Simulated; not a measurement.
# BeGeSb2: the cell at several levels of theory, part 2 of 4

The system is an ordered 4-atom cell of BeGeSb2 on the wurtzite lattice (P3m1), a generated structure that needn't be the ground state.

Plane waves. Earlier steps stand in the parts before.

**3. Relaxing with r2SCAN**

The cell of step 2 is the starting point.

Input file input.yaml:

```yaml
crystal:
  lattice:
    - [4.1680124246, 0.0, 0.0]
    - [-2.0840062123, 3.609604643, 0.0]
    - [0.0, 0.0, 6.9007268975]
  atoms:
    - { symbol: Be, position: [0.3333333333, 0.6666666667, -0.0225705565] }
    - { symbol: Ge, position: [0.6666666667, 0.3333333333, 0.5213472065] }
    - { symbol: Sb, position: [0.3333333333, 0.6666666667, 0.3440324011] }
    - { symbol: Sb, position: [0.6666666667, 0.3333333333, 0.9071909489] }
kpoints:
  mp_grid: { grid: [6, 6, 4] }
hamiltonian:
  xc: r2scan
scf:
  occupations: { method: fermi_dirac, width: 0.02 }
relax:
  f_tol: 0.005
  cell: {}
```

Started as:

```sh
dft run input.yaml --threads 2 --pin off --max-ram 2211MiB --backend cpu --events-out ev --progress --plain --runs-dir out
```

The log of the run:

```text
Warning: RAYON_NUM_THREADS=2 ignored (pool sized by the plan → 2); use --threads N
Engine: dft, x86_64-unknown-linux-gnu
Pseudopotentials: kind: paw
Pseudopotential: Be, paw, valence charge 2, recommended cutoff 500 eV (meta_gga), Be.paw
Pseudopotential: Ge, paw, valence charge 14, recommended cutoff 500 eV (meta_gga), Ge.paw
Pseudopotential: Sb, paw, valence charge 15, recommended cutoff 500 eV (meta_gga), Sb.paw
Functional definition: r2SCAN
  parameter k0 = 0.174
  parameter k1 = 0.065
  parameter a1 = 4.9479
  exchange = r2scan_x(k0 = k0, k1 = k1, a1 = a1)
  correlation = r2scan_c
Crystal: 4 atoms, lattice volume = 103.821 Å³
Basis set: ecut = 500 eV, 2647 PW (Γ), exchange–correlation on 128×128×216 points (64 copies of the dense FFT grid, shifted against one another)
Bands: 28, of which v1, the nominal top of the filled ones, is band 23 counted from 1 (22 counted from 0)
Symmetry: 6 space group operations
Space group: P3m1 (ITA 156), of the structure as read, at distance tolerance 4.7e-5 Å
k-points: 24 of 144 (time reversal used)
Non-local potential: Be, projectors of the file, l = 0: 2, l = 1: 2, l = 2: 1
Non-local potential: Ge, projectors of the file, l = 0: 2, l = 1: 2, l = 2: 3, l = 3: 1
Non-local potential: Sb, projectors of the file, l = 0: 2, l = 1: 2, l = 2: 2, l = 3: 2
PAW form: soft (Blöchl's): semilocal exchange-correlation on the pseudo side does not see the compensation charge
PAW frozen core: Be, regenerated for the run's functional (the file was generated under x = pbe(κ = 0.804, μ = 0.2195149727645171), c = pbe(β = 0.06672455060314922))
PAW frozen core: Ge, regenerated for the run's functional (the file was generated under x = pbe(κ = 0.804, μ = 0.2195149727645171), c = pbe(β = 0.06672455060314922))
PAW frozen core: Sb, regenerated for the run's functional (the file was generated under x = pbe(κ = 0.804, μ = 0.2195149727645171), c = pbe(β = 0.06672455060314922))
PAW one-centre angular grid: Be, 302 points (default); XC on 255 of its mesh's 2635 points in the sphere
PAW one-centre angular grid: Ge, 590 points (default); XC on 160 Gauss nodes
PAW one-centre angular grid: Sb, 590 points (default); XC on 160 Gauss nodes
Initial density: superposition of atomic densities (neutral atoms: chi_scale 0, normalization atom), corrected by the library's trained network
Initial wavefunctions: pseudopotential atomic-orbital guess
Functional: x = r2scan, c = r2scan; τ floored in thin density (d = 2e-4 eV/Å³)
SCF iter   1: F=—  HF=-17394.203244 eV  |F-HF|=—  |Δ(HF+E_count)|=         —  Δρ=5.82e-3  dr2=7.76e-2  dr2_τ=2.18e-2  ethr=1.77e-3  ⟨swp⟩=7.9  Hψ=3280  notcnv=0
preconditioner: auto → LDOS  [insulator: Δε(μ)=0.145 eV  Ē_g=8.380 eV  σ=0.020 eV  W_gap=0.83  n_scr=22 (ndim 8)  ℏωp=14.6 eV  f_vac=0.036  D(μ)=0.60/eV (n_scr^D=2)  ε∞_Penn≈4.0  β→1.0]
SCF iter   2: F=—  HF=-17394.224842 eV  |F-HF|=—  |Δ(HF+E_count)|=   2.16e-2  Δρ=3.49e-3  dr2=4.23e-2  dr2_τ=3.34e-4  ethr=1.69e-4  ⟨swp⟩=3.0  Hψ=1382  notcnv=0  defer=17
SCF iter   3: F=—  HF=-17394.211186 eV  |F-HF|=—  |Δ(HF+E_count)|=   1.37e-2  Δρ=9.25e-4  dr2=1.82e-3  dr2_τ=1.58e-5  ethr=9.19e-5  ⟨swp⟩=3.0  Hψ=1167  notcnv=0  defer=17
SCF iter   4: F=—  HF=-17394.210911 eV  |F-HF|=—  |Δ(HF+E_count)|=   2.75e-4  Δρ=2.87e-4  dr2=8.54e-5  dr2_τ=4.26e-6  ethr=3.95e-6  ⟨swp⟩=2.2  Hψ=1217  notcnv=0  defer=17
SCF iter   5: F=—  HF=-17394.210907 eV  |F-HF|=—  |Δ(HF+E_count)|=   3.87e-6  Δρ=7.29e-5  dr2=1.19e-5  dr2_τ=2.32e-7  ethr=1.86e-7  ⟨swp⟩=2.0  Hψ=1223  notcnv=0  defer=17
SCF iter   6: F=—  HF=-17394.210907 eV  |F-HF|=—  |Δ(HF+E_count)|=   1.24e-7  Δρ=2.46e-5  dr2=8.32e-7  dr2_τ=1.42e-8  ethr=2.58e-8  ⟨swp⟩=2.0  Hψ=965  notcnv=0  defer=17
SCF iter   7: F=—  HF=-17394.210908 eV  |F-HF|=—  |Δ(HF+E_count)|=   2.11e-7  Δρ=9.25e-6  dr2=2.15e-7  dr2_τ=1.40e-9  ethr=2.17e-10  ⟨swp⟩=5.0  Hψ=2598  notcnv=0
SCF iter   8: F=-17394.210908 eV  HF=-17394.210908 eV  |F-HF|=3.64e-8  |Δ(HF+E_count)|=   9.99e-8  Δρ=4.11e-6  dr2=3.98e-8  dr2_τ=4.22e-10  ethr=2.17e-10  ⟨swp⟩=5.0  Hψ=2164  notcnv=0
SCF 1 converged in 8 iterations: F = -17394.210908 eV  dr2 = 3.98e-8
relax step   1: F+E_penalty+E_count = -17394.21090758 eV  Δ(F+E_penalty+E_count) = +0.000e0 eV  max|allowed force component| = 2.547e-1 eV/Å  Δτ_max = 0.0000 Å  P = -1.201 GPa  Ω = 103.821 Å³  (8 SCF iters, dr2 threshold 1.00e-7 eV, accepted)
Crystal: 4 atoms, lattice volume = 100.679 Å³
Basis set: ecut = 500 eV, 2551 PW (Γ), exchange–correlation on 128×128×216 points (64 copies of the dense FFT grid, shifted against one another)
Initial density: handed on by an earlier stage of this run
Initial wavefunctions: those handed on with the density
iter 1 solved again at ethr=5.52e-5 eV; its pass at ethr=3.10e-3 eV (dr2=2.54e-2 eV) is discarded
SCF iter   1: F=—  HF=-17394.132966 eV  |F-HF|=—  |Δ(HF+E_count)|=         —  Δρ=3.50e-3  dr2=2.55e-2  dr2_τ=9.20e-2  ethr=5.52e-5  ⟨swp⟩=2.0  Hψ=3836  notcnv=0
preconditioner: auto → LDOS  [metal: Δε(μ)=0.027 eV  Ē_g=8.566 eV  σ=0.020 eV  W_gap=0.32  n_scr=22 (ndim 8)  ℏωp=14.8 eV  f_vac=0.031  D(μ)=1.57/eV (n_scr^D=2)  β→1.0]
SCF iter   2: F=—  HF=-17394.204936 eV  |F-HF|=—  |Δ(HF+E_count)|=   7.20e-2  Δρ=2.08e-3  dr2=6.63e-3  dr2_τ=2.30e-4  ethr=5.52e-5  ⟨swp⟩=3.0  Hψ=1349  notcnv=0
SCF iter   3: F=—  HF=-17394.203991 eV  |F-HF|=—  |Δ(HF+E_count)|=   9.45e-4  Δρ=1.17e-3  dr2=2.52e-3  dr2_τ=8.60e-5  ethr=1.44e-5  ⟨swp⟩=3.0  Hψ=1357  notcnv=0
SCF iter   4: F=—  HF=-17394.203476 eV  |F-HF|=—  |Δ(HF+E_count)|=   5.15e-4  Δρ=4.66e-4  dr2=2.68e-4  dr2_τ=1.01e-6  ethr=5.48e-6  ⟨swp⟩=2.0  Hψ=1203  notcnv=0
SCF iter   5: F=—  HF=-17394.203407 eV  |F-HF|=—  |Δ(HF+E_count)|=   6.83e-5  Δρ=1.16e-4  dr2=2.38e-5  dr2_τ=1.31e-7  ethr=5.82e-7  ⟨swp⟩=2.0  Hψ=1090  notcnv=0
SCF iter   6: F=—  HF=-17394.203405 eV  |F-HF|=—  |Δ(HF+E_count)|=   1.96e-6  Δρ=3.06e-5  dr2=1.32e-6  dr2_τ=3.95e-8  ethr=5.18e-8  ⟨swp⟩=2.0  Hψ=1176  notcnv=0
SCF iter   7: F=-17394.203406 eV  HF=-17394.203406 eV  |F-HF|=8.29e-8  |Δ(HF+E_count)|=   1.09e-7  Δρ=1.11e-5  dr2=1.26e-7  dr2_τ=8.31e-9  ethr=8.70e-10  ⟨swp⟩=5.0  Hψ=2537  notcnv=0
SCF 2 converged in 7 iterations: F = -17394.203406 eV  dr2 = 1.26e-7
relax step   2: F+E_penalty+E_count = -17394.20340553 eV  Δ(F+E_penalty+E_count) = +7.502e-3 eV  max|allowed force component| = 5.388e-1 eV/Å  Δτ_max = 0.0563 Å  P = +1.042 GPa  Ω = 100.679 Å³  energy of the carried Pulay correction = +3.448e-4 eV  (7 SCF iters, dr2 threshold 4.00e-7 eV, rejected (line search))
Crystal: 4 atoms, lattice volume = 101.812 Å³
Basis set: ecut = 500 eV, 2575 PW (Γ), exchange–correlation on 128×128×216 points (64 copies of the dense FFT grid, shifted against one another)
iter 1 solved again at ethr=2.22e-5 eV; its pass at ethr=3.10e-3 eV (dr2=1.02e-2 eV) is discarded
SCF iter   1: F=—  HF=-17394.179660 eV  |F-HF|=—  |Δ(HF+E_count)|=         —  Δρ=2.41e-3  dr2=1.02e-2  dr2_τ=4.66e-2  ethr=2.22e-5  ⟨swp⟩=2.0  Hψ=4028  notcnv=0
preconditioner: auto → LDOS  [insulator: Δε(μ)=0.045 eV  Ē_g=8.445 eV  σ=0.020 eV  W_gap=0.50  n_scr=22 (ndim 8)  ℏωp=14.7 eV  f_vac=0.037  D(μ)=1.32/eV (n_scr^D=2)  ε∞_Penn≈4.0  β→1.0]
SCF iter   2: F=—  HF=-17394.223959 eV  |F-HF|=—  |Δ(HF+E_count)|=   4.43e-2  Δρ=1.62e-3  dr2=4.14e-3  dr2_τ=1.29e-4  ethr=2.22e-5  ⟨swp⟩=3.0  Hψ=1375  notcnv=0
SCF iter   3: F=—  HF=-17394.222953 eV  |F-HF|=—  |Δ(HF+E_count)|=   1.01e-3  Δρ=6.41e-4  dr2=6.80e-4  dr2_τ=2.05e-5  ethr=9.00e-6  ⟨swp⟩=2.2  Hψ=1306  notcnv=0
SCF iter   4: F=—  HF=-17394.222870 eV  |F-HF|=—  |Δ(HF+E_count)|=   8.34e-5  Δρ=1.34e-4  dr2=2.50e-5  dr2_τ=7.17e-7  ethr=1.48e-6  ⟨swp⟩=2.0  Hψ=1104  notcnv=0
SCF iter   5: F=—  HF=-17394.222871 eV  |F-HF|=—  |Δ(HF+E_count)|=   1.14e-6  Δρ=4.51e-5  dr2=3.12e-6  dr2_τ=3.79e-8  ethr=5.43e-8  ⟨swp⟩=3.0  Hψ=1160  notcnv=0
SCF iter   6: F=—  HF=-17394.222876 eV  |F-HF|=—  |Δ(HF+E_count)|=   4.73e-6  Δρ=1.72e-5  dr2=4.05e-7  dr2_τ=8.86e-9  ethr=6.78e-9  ⟨swp⟩=2.1  Hψ=1029  notcnv=0
SCF iter   7: F=—  HF=-17394.222876 eV  |F-HF|=—  |Δ(HF+E_count)|=   4.04e-8  Δρ=6.30e-6  dr2=4.68e-8  dr2_τ=1.12e-9  ethr=8.80e-10  ⟨swp⟩=2.0  Hψ=1103  notcnv=0
SCF iter   8: F=—  HF=-17394.222876 eV  |F-HF|=—  |Δ(HF+E_count)|=   9.39e-9  Δρ=1.88e-6  dr2=3.68e-9  dr2_τ=8.94e-11  ethr=1.02e-10  ⟨swp⟩=2.0  Hψ=999  notcnv=0
SCF iter   9: F=—  HF=-17394.222876 eV  |F-HF|=—  |Δ(HF+E_count)|=   2.12e-9  Δρ=4.92e-7  dr2=2.82e-10  dr2_τ=1.24e-11  ethr=8.00e-12  ⟨swp⟩=2.0  Hψ=1104  notcnv=0
SCF iter  10: F=-17394.222876 eV  HF=-17394.222876 eV  |F-HF|=7.28e-12  |Δ(HF+E_count)|=  1.20e-10  Δρ=1.65e-7  dr2=2.56e-11  dr2_τ=1.86e-12  ethr=1.00e-12  ⟨swp⟩=5.2  Hψ=2617  notcnv=0
SCF 3 converged in 10 iterations: F = -17394.222876 eV  dr2 = 2.56e-11
relax step   3: F+E_penalty+E_count = -17394.22287559 eV  Δ(F+E_penalty+E_count) = -1.197e-2 eV  max|allowed force component| = 4.743e-2 eV/Å  Δτ_max = 0.0159 Å  P = -0.018 GPa  Ω = 101.812 Å³  energy of the carried Pulay correction = +2.192e-4 eV  (10 SCF iters, accepted)
Crystal: 4 atoms, lattice volume = 101.912 Å³
iter 1 solved again at ethr=2.79e-7 eV; its pass at ethr=3.10e-3 eV (dr2=1.28e-4 eV) is discarded
SCF iter   1: F=—  HF=-17394.222222 eV  |F-HF|=—  |Δ(HF+E_count)|=         —  Δρ=3.40e-4  dr2=1.33e-4  dr2_τ=9.42e-4  ethr=2.79e-7  ⟨swp⟩=2.4  Hψ=3607  notcnv=0
preconditioner: auto → LDOS  [metal: Δε(μ)=0.011 eV  Ē_g=8.458 eV  σ=0.020 eV  W_gap=0.14  n_scr=22 (ndim 8)  ℏωp=14.7 eV  f_vac=0.036  D(μ)=1.71/eV (n_scr^D=2)  β→1.0]
SCF iter   2: F=—  HF=-17394.223029 eV  |F-HF|=—  |Δ(HF+E_count)|=   8.06e-4  Δρ=2.11e-4  dr2=6.30e-5  dr2_τ=2.33e-6  ethr=2.79e-7  ⟨swp⟩=2.2  Hψ=1159  notcnv=0
SCF iter   3: F=—  HF=-17394.223012 eV  |F-HF|=—  |Δ(HF+E_count)|=   1.63e-5  Δρ=8.06e-5  dr2=8.81e-6  dr2_τ=3.28e-7  ethr=1.37e-7  ⟨swp⟩=2.0  Hψ=1104  notcnv=0
SCF iter   4: F=—  HF=-17394.223012 eV  |F-HF|=—  |Δ(HF+E_count)|=   8.27e-7  Δρ=1.95e-5  dr2=3.94e-7  dr2_τ=9.02e-9  ethr=1.91e-8  ⟨swp⟩=2.0  Hψ=1104  notcnv=0
SCF iter   5: F=-17394.223012 eV  HF=-17394.223012 eV  |F-HF|=3.03e-9  |Δ(HF+E_count)|=   1.41e-8  Δρ=5.81e-6  dr2=4.13e-8  dr2_τ=9.47e-10  ethr=3.06e-10  ⟨swp⟩=5.0  Hψ=2403  notcnv=0
SCF 4 converged in 5 iterations: F = -17394.223012 eV  dr2 = 4.13e-8
relax step   4: F+E_penalty+E_count = -17394.22301161 eV  Δ(F+E_penalty+E_count) = -1.360e-4 eV  max|allowed force component| = 2.087e-2 eV/Å  Δτ_max = 0.0056 Å  P = -0.028 GPa  Ω = 101.912 Å³  energy of the carried Pulay correction = +2.082e-4 eV  (5 SCF iters, dr2 threshold 1.41e-7 eV, accepted)
Crystal: 4 atoms, lattice volume = 101.838 Å³
iter 1 solved again at ethr=2.13e-8 eV; its pass at ethr=3.10e-3 eV (dr2=9.81e-6 eV) is discarded
SCF iter   1: F=—  HF=-17394.222979 eV  |F-HF|=—  |Δ(HF+E_count)|=         —  Δρ=1.07e-4  dr2=1.01e-5  dr2_τ=9.06e-5  ethr=2.13e-8  ⟨swp⟩=2.6  Hψ=3626  notcnv=0
preconditioner: auto → LDOS  [metal: Δε(μ)=0.013 eV  Ē_g=8.460 eV  σ=0.020 eV  W_gap=0.16  n_scr=22 (ndim 8)  ℏωp=14.7 eV  f_vac=0.035  D(μ)=1.70/eV (n_scr^D=2)  β→1.0]
SCF iter   2: F=—  HF=-17394.223061 eV  |F-HF|=—  |Δ(HF+E_count)|=   8.18e-5  Δρ=5.95e-5  dr2=5.08e-6  dr2_τ=1.78e-7  ethr=2.13e-8  ⟨swp⟩=2.4  Hψ=1287  notcnv=0
SCF iter   3: F=—  HF=-17394.223060 eV  |F-HF|=—  |Δ(HF+E_count)|=   1.12e-6  Δρ=2.65e-5  dr2=1.04e-6  dr2_τ=3.72e-8  ethr=1.10e-8  ⟨swp⟩=2.0  Hψ=1104  notcnv=0
SCF iter   4: F=—  HF=-17394.223060 eV  |F-HF|=—  |Δ(HF+E_count)|=   1.59e-7  Δρ=7.25e-6  dr2=5.39e-8  dr2_τ=8.74e-10  ethr=2.27e-9  ⟨swp⟩=2.0  Hψ=1104  notcnv=0
SCF iter   5: F=-17394.223060 eV  HF=-17394.223060 eV  |F-HF|=2.04e-9  |Δ(HF+E_count)|=   6.03e-9  Δρ=1.84e-6  dr2=5.02e-9  dr2_τ=1.35e-10  ethr=5.92e-11  ⟨swp⟩=5.0  Hψ=2407  notcnv=0
SCF 5 converged in 5 iterations: F = -17394.223060 eV  dr2 = 5.02e-9
relax step   5: F+E_penalty+E_count = -17394.22305969 eV  Δ(F+E_penalty+E_count) = -4.808e-5 eV  max|allowed force component| = 1.067e-3 eV/Å  Δτ_max = 0.0017 Å  P = -0.000 GPa  Ω = 101.838 Å³  energy of the carried Pulay correction = +2.164e-4 eV  (5 SCF iters, dr2 threshold 2.72e-8 eV, accepted)
Initial wavefunctions: pseudopotential atomic-orbital guess (no wavefunctions were taken with the density)
iter 1 solved again at ethr=1.32e-6 eV; its pass at ethr=3.10e-3 eV (dr2=6.07e-4 eV) is discarded
SCF iter   1: F=—  HF=-17394.222856 eV  |F-HF|=—  |Δ(HF+E_count)|=         —  Δρ=9.07e-6  dr2=1.94e-8  dr2_τ=1.11e-7  ethr=1.32e-6  ⟨swp⟩=2.9  Hψ=4747  notcnv=0
eigensolver tolerance schedule: the retry pair's looser diagonalisation over-reported the residual by 31276.58 of it (diagonalisation noise at an unbounded share of the residual, at the tolerance the schedule requests for it); recorded, not acted on — ethr = c·dr2/N_el stays at c = 1.0e-1
preconditioner: auto → LDOS  [metal: Δε(μ)=0.012 eV  Ē_g=8.460 eV  σ=0.020 eV  W_gap=0.15  n_scr=22 (ndim 8)  ℏωp=14.7 eV  f_vac=0.035  D(μ)=1.70/eV (n_scr^D=2)  β→1.0]
SCF iter   2: F=—  HF=-17394.222852 eV  |F-HF|=—  |Δ(HF+E_count)|=   4.22e-6  Δρ=5.83e-6  dr2=1.69e-8  dr2_τ=8.16e-10  ethr=4.22e-11  ⟨swp⟩=4.2  Hψ=1681  notcnv=0
SCF iter   3: F=—  HF=-17394.222852 eV  |F-HF|=—  |Δ(HF+E_count)|=   2.28e-8  Δρ=1.69e-6  dr2=4.07e-9  dr2_τ=9.65e-11  ethr=3.66e-11  ⟨swp⟩=2.0  Hψ=977  notcnv=0
SCF iter   4: F=—  HF=-17394.222852 eV  |F-HF|=—  |Δ(HF+E_count)|=   2.45e-9  Δρ=4.48e-7  dr2=3.43e-10  dr2_τ=3.95e-12  ethr=8.86e-12  ⟨swp⟩=2.0  Hψ=962  notcnv=0
SCF iter   5: F=-17394.222852 eV  HF=-17394.222852 eV  |F-HF|=1.09e-11  |Δ(HF+E_count)|=  7.64e-11  Δρ=1.09e-7  dr2=2.05e-11  dr2_τ=4.09e-13  ethr=1.00e-12  ⟨swp⟩=3.9  Hψ=2875  notcnv=0
SCF 6 converged in 5 iterations: F = -17394.222852 eV  dr2 = 2.05e-11
relax step   6: F+E_penalty+E_count = -17394.22285159 eV  Δ(F+E_penalty+E_count) = +2.081e-4 eV  max|allowed force component| = 1.081e-3 eV/Å  Δτ_max = 0.0000 Å  P = -0.002 GPa  Ω = 101.838 Å³  stress off target by 2.07e-3 GPa  SCF on the basis re-selected at this cell (its energy is not comparable with the rows above)  (5 SCF iters)
basis re-selected at this cell: Δ(F+E_penalty+E_count) = +2.081e-4 eV, ΔP = -0.001 GPa vs the last step (what re-selecting the basis moved, of the pressure what is left beyond the Pulay correction that the steps carried, after the strain that the cell walked since its last selection, with what the two solves' SCF thresholds leave and, on support functions, any second-order correction that the steps lacked; it is no measure of the basis error at this ecutwfc). This SCF's stress stands 2.07e-3 GPa from its target on what of the cell is left free (relax.cell.stress_tol is 5.00e-2 GPa) and its largest allowed force component is 1.08e-3 eV/Å (relax.f_tol is 5.00e-3 eV/Å): within both
SCF converged after 5 iterations
Free energy (F): -17394.222852 eV
Harris-Foulkes:  -17394.222852 eV  (|F-HF|=1.09e-11)
Internal energy: -17394.220942 eV  (E = F + TS)
E sigma→0 (E₀):  -17394.221897 eV
Entropy (-TS):   -0.001909 eV (-0.477 meV/atom)
Fermi energy:    7.904207 eV
--- Per-component energies (eV) ---
  E_band       = -575.817488
  E_kinetic    = 542.053152
  E_local      = -6266.125497  (includes V_loc(G=0)·N_el)
  E_nonlocal   = 1151.594277
  E_hartree    = 2807.776779
  E_xc         = -341.021745
  E_vxc        = -293.219046  (∫ρ·V_xc dr)
  E_paw        = -11300.832833  (= ΣΔE_a)
  E_vpaw       = -1344.066160  (= ΣTr[D̂ρ^β])
  E_aug_tail   = 0.000011  (compensation charges beyond the density's cutoff)
  E_vtau       = 18.392358  (kinetic-family band-sum trace: ∫τ·v_τ [+ j·A + Jᵃ·Aᵃ] dr)
  E_ewald      = -3987.579367
  E_core_change = -0.085719  (= ΣΔE_core)
  E_smearing   = -0.001909  (= −TS)
  E_closure    = -0.000000  (closes the sum)
  Σ components = -17394.222852   (vs F -17394.222852, Δ=0.00e0)
--- Forces (eV/Å), atoms counted from 1 ---
  atom   1  Be    -0.00000000     0.00000000    -0.00001349
  atom   2  Ge     0.00000000    -0.00000000     0.00108068
  atom   3  Sb     0.00000000     0.00000000    -0.00051099
  atom   4  Sb    -0.00000000     0.00000000    -0.00055825
  max |Σ_I F_I| component: 2.05e-6 eV/Å
--- Stress (GPa, compression-positive) ---
       -0.002075       0.000000       0.000000
       -0.000000      -0.002075       0.000000
        0.000000       0.000000      -0.000881
  P = ⅓ Tr σ = -0.0017 GPa (-0.017 kbar)
--- Relaxed structure (5 steps of the walk, 4 accepted, 1 SCFs on fresh bases) ---
  F+E_penalty+E_count = -17394.22285159 eV   max|allowed force component| = 1.081e-3 eV/Å   (the final SCF, on the basis selected at the relaxed cell)
  cell:  # Å, volume = 101.8380 Å³
    - [4.140263751235574, -1.0269072025540454e-18, 1.9376213684642313e-18]
    - [-2.070131875617787, 3.5855735869378624, -9.688106842321133e-19]
    - [3.208002887803696e-18, 2.262199066789969e-33, 6.859983339471713]
  atoms:
    - { symbol: Be, position: [0.3333333333333332, 0.6666666666666665, -0.022446488069892637] }
    - { symbol: Ge, position: [0.6666666666666666, 0.33333333333333326, 0.5215349367638136] }
    - { symbol: Sb, position: [0.3333333333333332, 0.6666666666666665, 0.3465829820986576] }
    - { symbol: Sb, position: [0.6666666666666666, 0.33333333333333326, 0.9043285692074214] }
```

Run time: 1.8 min. Hardware: 2 threads of Intel Xeon at 2.50GHz (Skylake/Cascade Lake), shared host; peak memory 0.63 GiB.

The steps:

```tsv
step	energy change (meV/atom)	largest force (eV/Å)	pressure (GPa)	volume (Å³/atom)
1	0.0	0.2547	-1.20	25.955
2*	1.9	0.5388	1.04	25.170
3	-3.0	0.0474	-0.02	25.453
4	-3.0	0.0209	-0.03	25.478
5	-3.0	0.0011	0.00	25.459
6	-3.0	0.0011	0.00	25.459
```

A star marks a trial step that the optimiser took back.

Step 6 solves the same cell on a plane-wave basis chosen anew, so the energy can jump there without a move.

The table lists every geometry solved, with passes on a fresh basis, whose energies don't compare exactly with the rows above.

|  | before | after | change |
| --- | --- | --- | --- |
| a (Å) | 4.168 | 4.140 | -0.67 % |
| c (Å) | 6.901 | 6.860 | -0.59 % |
| volume (Å³/atom) | 25.955 | 25.459 | -1.91 % |
| shortest distance (Å) | 2.455 | 2.443 | -0.49 % |
| space group | P3m1 | P3m1 | same |

(Part 2 of 4 ends here.)
